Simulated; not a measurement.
This script for a scan of ordered alloys across composition of W-Li mixtures with the program through its Python package holds a mistake.

`alloy_w.py`
```python
"""Ordered W-Li cells across composition, after relaxing cells and atoms."""

from collections import Counter
import warnings

import dft as az
import numpy as np
from tabulate import tabulate


def bcc(A, a):
    return (
        az.Lattice.bcc(a)
        .space_group(229)
        .atom(A, (0, 0, 0))
        .primitive()
    )

A_FIRST, A_LAST = 3.16, 3.51


def ground_state(name, crystal):
    calc = (
        crystal.calculation()
        .functional("pbe")
        .scf(tolerance=1e-10, max_iterations=55)
        .basis(450)
        .kpoints(1, 1, 1)
        .occupations("gaussian", width=0.05)
        .band_table()
    )
    calc = calc.relax(force_tolerance=0.01, max_steps=30, cell=True)
    return calc.run()

def relaxed_twice(name, crystal):
    # the second pass draws mesh and plane waves anew for the relaxed cell
    first = ground_state(name, crystal)
    again = az.Crystal(lattice=az.Lattice.of(first.lattice.cell_ang))
    for site in first.report["lattice"]["sites"]:
        again = again.atom(site["symbol"], site["position_frac"])
    return ground_state(name, again)


def volume_per_atom(outcome):
    return abs(np.linalg.det(outcome.lattice.cell_ang)) / len(outcome.lattice.sites)


def counts(outcome):
    return Counter(site.symbol for site in outcome.lattice.sites)

warnings.simplefilter("ignore", az.DeckWarning)

# ordered cells: the first k mixed sites take the second element
phases = {}
for k in range(2 + 1):
    a = A_FIRST + (A_LAST - A_FIRST) * k / 2
    cell = bcc("W", a).conventional().resolved()
    sites = [site.position for site in cell.sites if site.symbol == "W"]
    for position in sites[:k]:
        cell = cell.substitution("Li", at=position, replaces="W")
    phases[f"W{2 - k}Li{k}"] = cell.resolved()

done = {}
for name, crystal in phases.items():
    done[name] = relaxed_twice(name, crystal)
    print(f"{name}: {done[name].report['energy_sigma0_ev']:.4f} eV, {len(done[name].lattice.sites)} atoms")

# x is the share of the second element on the mixed sites; both end members stand on this same lattice
x = {name: counts(o)["Li"] / (counts(o)["W"] + counts(o)["Li"]) for name, o in done.items()}
first, last = min(x, key=x.get), max(x, key=x.get)
energy = {name: o.report["energy_sigma0_ev"] / len(o.lattice.sites) for name, o in done.items()}
volume = {name: volume_per_atom(o) for name, o in done.items()}
rows = []
for name in sorted(done, key=x.get):
    line = lambda table: (1 - x[name]) * table[first] + x[name] * table[last]
    rows.append((name, x[name], 1000 * (energy[name] - line(energy)), volume[name], 100 * (volume[name] / line(volume) - 1)))
print(tabulate(rows, headers=["cell", "x(Li)", "E_mix (meV/atom)", "V (A^3/atom)", "excess V (%)"], floatfmt=".4f", tablefmt="rst"))
```

```console
$ python alloy_w.py
W2Li0: -20777.9044 eV, 2 atoms
W1Li1: -10592.4487 eV, 2 atoms
W0Li2: -414.0269 eV, 2 atoms
======  =======  ==================  ==============  ==============
cell      x(Li)    E_mix (meV/atom)    V (A^3/atom)    excess V (%)
======  =======  ==================  ==============  ==============
W2Li0    0.0000              0.0000         13.4932          0.0000
W1Li1    0.5000           1758.4939         13.4254         -5.5632
W0Li2    1.0000              0.0000         14.9394          0.0000
======  =======  ==================  ==============  ==============
```

The script ran to its end, but the result can't be trusted. Why?

The fault: a single k-point is too coarse for this small cell. The correction:

```diff
--- before
+++ after
@@ -27,3 +27,3 @@
         .basis(450)
-        .kpoints(1, 1, 1)
+        .kpoints(spacing=0.16)
         .occupations("gaussian", width=0.05)
```

With that change:

```console
$ python alloy_w.py
W2Li0: -20769.6531 eV, 2 atoms
W1Li1: -10587.4469 eV, 2 atoms
W0Li2: -409.3704 eV, 2 atoms
======  =======  ==================  ==============  ==============
cell      x(Li)    E_mix (meV/atom)    V (A^3/atom)    excess V (%)
======  =======  ==================  ==============  ==============
W2Li0    0.0000              0.0000         16.1209          0.0000
W1Li1    0.5000           1032.4582         13.2818        -26.9374
W0Li2    1.0000              0.0000         20.2363          0.0000
======  =======  ==================  ==============  ==============
```

Reading the output:
- Total energies depend on the potentials; only differences at equal settings carry meaning.
- No spin polarisation was allowed.
- Spin-orbit coupling, which matters for elements this heavy, is left out.
- These are small ordered cells, with both end members on the same lattice, which need not be their own; they aren't random solutions. Differences under about 40 meV an atom lie within the error of mesh and functional.
- The cells are prototypes set up for this calculation and needn't exist.
- It ran for 61 s on 1 thread of Intel(R) Xeon(R) Platinum 8259CL CPU @ 2.50GHz (Skylake/Cascade Lake) (shared host), peak memory 0.47 GiB.
